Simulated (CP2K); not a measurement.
**CH6FNSn (SMILES C[NH][SnH2][F]): AM1**

Aim: the energy difference between two shapes of CH6FNSn at AM1, from 2 runs. 

Program for the calculation: CP2K 2026.2.

2 further runs of the same task are left out: 2 set aside as unsound or not needed.

## (1) Starting point

CH6FNSn: 10 atoms, total charge 0, spin state singlet. As SMILES, `C[NH][SnH2][F]`. The shape comes from GFN2-xTB, which is rough for such elements, and wasn't checked as a minimum. This is one conformer, not always the lowest.

Bond lengths: C1–N2 1.454 Å, N2–Sn3 2.009 Å, Sn3–F4 1.965 Å, C1–H5 1.091 Å, C1–H6 1.090 Å, C1–H7 1.094 Å, N2–H8 1.014 Å, Sn3–H9 1.673 Å, Sn3–H10 1.676 Å. Some angles: C1–N2–Sn3 120.9°, N2–Sn3–F4 110.1°, C1–N2–H8 109.4°, Sn3–N2–H8 112.1°, N2–C1–H5 108.5°, N2–C1–H6 109.2°, N2–C1–H7 113.5°, N2–Sn3–H9 111.4°, N2–Sn3–H10 110.9°, F4–Sn3–H9 102.1°.

## (2) A single-point energy at AM1

Input file gas.inp:

```
&GLOBAL
  PROJECT gas
  RUN_TYPE ENERGY
  PRINT_LEVEL MEDIUM
&END

&FORCE_EVAL
  METHOD QS
  &DFT
    CHARGE 0
    MULTIPLICITY 1
    # Quickstep
    &QS
      METHOD AM1
      EPS_DEFAULT 1.0E-10
      &SE
        &COULOMB
          CUTOFF [angstrom] 50
          RC_RANGE [angstrom] 0
        &END
        &EXCHANGE
          CUTOFF [angstrom] 50
          RC_RANGE [angstrom] 0
        &END
      &END
    &END
    # isolated system
    &POISSON
      PERIODIC NONE
      POISSON_SOLVER ANALYTIC
    &END
    &SCF
      SCF_GUESS ATOMIC
      EPS_SCF 1.0E-07
      MAX_SCF 80
      &DIAGONALIZATION
        ALGORITHM STANDARD
      &END
      &MIXING
        METHOD DIRECT_P_MIXING
        ALPHA 0.4
      &END
    &END
    # extra output
    &PRINT
      &MOMENTS
        PERIODIC F
        REFERENCE COM
        MAX_MOMENT 1
      &END
      &MO ON
        ENERGIES T
        OCCUPATION_NUMBERS T
        NDIGITS 6
        &EACH
          QS_SCF 0
        &END
        ADD_LAST NUMERIC
      &END
      &HIRSHFELD OFF
      &END
    &END
  &END
  # structure
  &SUBSYS
    # box in angstrom
    &CELL
      ABC [angstrom] 12.3 12.7 11.4
      PERIODIC NONE
    &END
    &COORD
      UNIT bohr
      C     -1.9163146     2.1102572    -0.0852455
      N      0.5820734     1.2155852    -0.7944787
      Sn     1.9490635    -2.0460065     0.5857017
      F     -0.2554154    -4.8689738    -0.3938000
      H     -2.0788310     4.0940539    -0.6221356
      H     -2.1274348     1.9768803     1.9593436
      H     -3.4556477     1.0523318    -0.9731334
      H      0.7850111     1.3350915    -2.6961856
      H      1.7691238    -2.1277938     3.7410719
      H      4.7483526    -2.7414257    -0.7211384
    &END
    &TOPOLOGY
      &CENTER_COORDINATES
      &END
    &END
  &END
&END
```

Command:

```console
$ OMP_NUM_THREADS=1 cp2k.psmp -i gas.inp -o gas.out
```

Output:

```text
CP2K| version string:                                       CP2K version 2026.2
[...]
 GLOBAL| Method name                                                        CP2K
[...]
 GLOBAL| Run type                                                         ENERGY
[...]
                             - Atoms:                                         10
[...]
                             - Spherical basis functions:                     22
[...]
 Number of electrons:                                                         26
[...]
     1 P_Mix/Diag. 0.40E+00    0.0     0.85861429       -30.5402346260 -3.05E+01
[...]
    21 DIIS/Diag.  0.45E-07    0.0     0.00000008       -36.1793944885 -4.26E-14
  *** SCF run converged in    21 steps ***
  Core-core repulsion energy [eV]:                           1514.70316839701309
  Core Hamiltonian energy [eV]:                             -1612.76729614068404
  Two-electron integral energy [eV]:                        -1772.85452676377508
  Electronic energy [eV]:                                   -2499.19455952257158
  Total energy [eV]:                                         -984.49139112555838
  Atomic reference energy [eV]:                               984.39824479979313
  Heat of formation [kcal/mol]:                                -2.14800547086131
[...]
 SE_DIPOLE| Moment [Debye]         -1.03024483      -1.61153267      -0.29459746
 SE_DIPOLE| Derivative [a.u.]       0.00000000       0.00000000       0.00000000
 ENERGY| Total FORCE_EVAL ( QS ) energy [hartree]            -36.179394488544382
[...]
```

Run time: 0.44 s. Hardware: 1 thread of Arm Neoverse N1, shared host; peak memory 0.13 GiB.

## (3) The distorted shape

Input file qs.inp:

```
&global
 project_name qs
 run_type ENERGY
 print_level MEDIUM
&end global

&force_eval
 method QUICKSTEP
 &dft
  &qs
   method AM1
   eps_default 1.0E-10
   &se
    &coulomb
     cutoff [angstrom] 50
     rc_range [angstrom] 0
    &end coulomb
    &exchange
     cutoff [angstrom] 50
     rc_range [angstrom] 0
    &end exchange
   &end se
  &end qs
  &poisson
   periodic NONE
   poisson_solver ANALYTIC
  &end poisson
  &scf
   scf_guess ATOMIC
   eps_scf 1.0E-07
   max_scf 80
   &diagonalization
    algorithm STANDARD
   &end diagonalization
   &mixing
    method DIRECT_P_MIXING
    alpha 0.4
   &end mixing
  &end scf
  &print
   &moments
    periodic F
    reference COM
    max_moment 1
   &end moments
   &mo ON
    energies T
    occupation_numbers T
    ndigits 6
    &each
     qs_scf 0
    &end each
    add_last NUMERIC
   &end mo
   &hirshfeld OFF
   &end hirshfeld
  &end print
 &end dft
 &subsys
  &cell
   abc 12.4 12.9 11.4
   periodic NONE
  &end cell
  &coord
   UNIT bohr
   C     -1.8418575     2.0193443     0.0212764
   N      0.5740780     1.1737240    -0.8067335
   Sn     1.9026821    -2.1985319     0.4511853
   F     -0.2178665    -4.9829262    -0.5785283
   H     -2.2687447     4.2017304    -0.6529268
   H     -2.0625227     1.9692439     2.0880113
   H     -3.5023655     1.0115855    -1.0221472
   H      0.9068285     1.4081786    -2.7392790
   H      1.7907933    -2.0987638     3.7627679
   H      4.7556942    -2.7920874    -0.6446290
  &end coord
  &topology
   &center_coordinates
   &end center_coordinates
  &end topology
 &end subsys
&end force_eval
```

Command:

```console
$ OMP_NUM_THREADS=1 cp2k.psmp -i qs.inp -o qs.out
```

Output:

```text
CP2K| version string:                                       CP2K version 2026.2
[...]
 GLOBAL| Method name                                                        CP2K
[...]
 GLOBAL| Run type                                                         ENERGY
[...]
                             - Atoms:                                         10
[...]
                             - Spherical basis functions:                     22
[...]
 Number of electrons:                                                         26
[...]
     1 P_Mix/Diag. 0.40E+00    0.0     0.84572353       -30.6255079160 -3.06E+01
[...]
    19 DIIS/Diag.  0.83E-07    0.0     0.00000009       -36.1703599720 -1.21E-13
  *** SCF run converged in    19 steps ***
  Core-core repulsion energy [eV]:                           1502.66337666000845
  Core Hamiltonian energy [eV]:                             -1609.98017574931191
  Two-electron integral energy [eV]:                        -1753.85750067639628
  Electronic energy [eV]:                                   -2486.90892608751028
  Total energy [eV]:                                         -984.24554942750171
  Atomic reference energy [eV]:                               984.39824479979313
  Heat of formation [kcal/mol]:                                 3.52123921542407
[...]
 SE_DIPOLE| Moment [Debye]         -0.89005154      -1.34788916      -0.12073399
 SE_DIPOLE| Derivative [a.u.]       0.00000000       0.00000000       0.00000000
 ENERGY| Total FORCE_EVAL ( QS ) energy [hartree]            -36.170359971984965
[...]
```

Wall time 0.44 s (1 thread of Arm Neoverse N1, shared host); peak memory 0.13 GiB.

## (4) Results

At AM1:

| quantity | value |
| --- | --- |
| first shape: total energy | -36.17939 Eh |
| first shape: dipole moment | 1.94 D |
| first shape: HOMO energy | -9.72 eV |
| first shape: heat of formation | -2.1 kcal/mol |
| distorted shape: total energy | -36.17036 Eh |
| distorted shape: dipole moment | 1.62 D |
| distorted shape: HOMO energy | -9.47 eV |
| distorted shape: heat of formation | 3.5 kcal/mol |
| energy change with the atoms displaced | 0.246 eV |

What this shows: With the atoms displaced the energy rises by 0.25 eV (5.7 kcal/mol). The first shape isn't relaxed at this level, so the change isn't measured from a minimum.
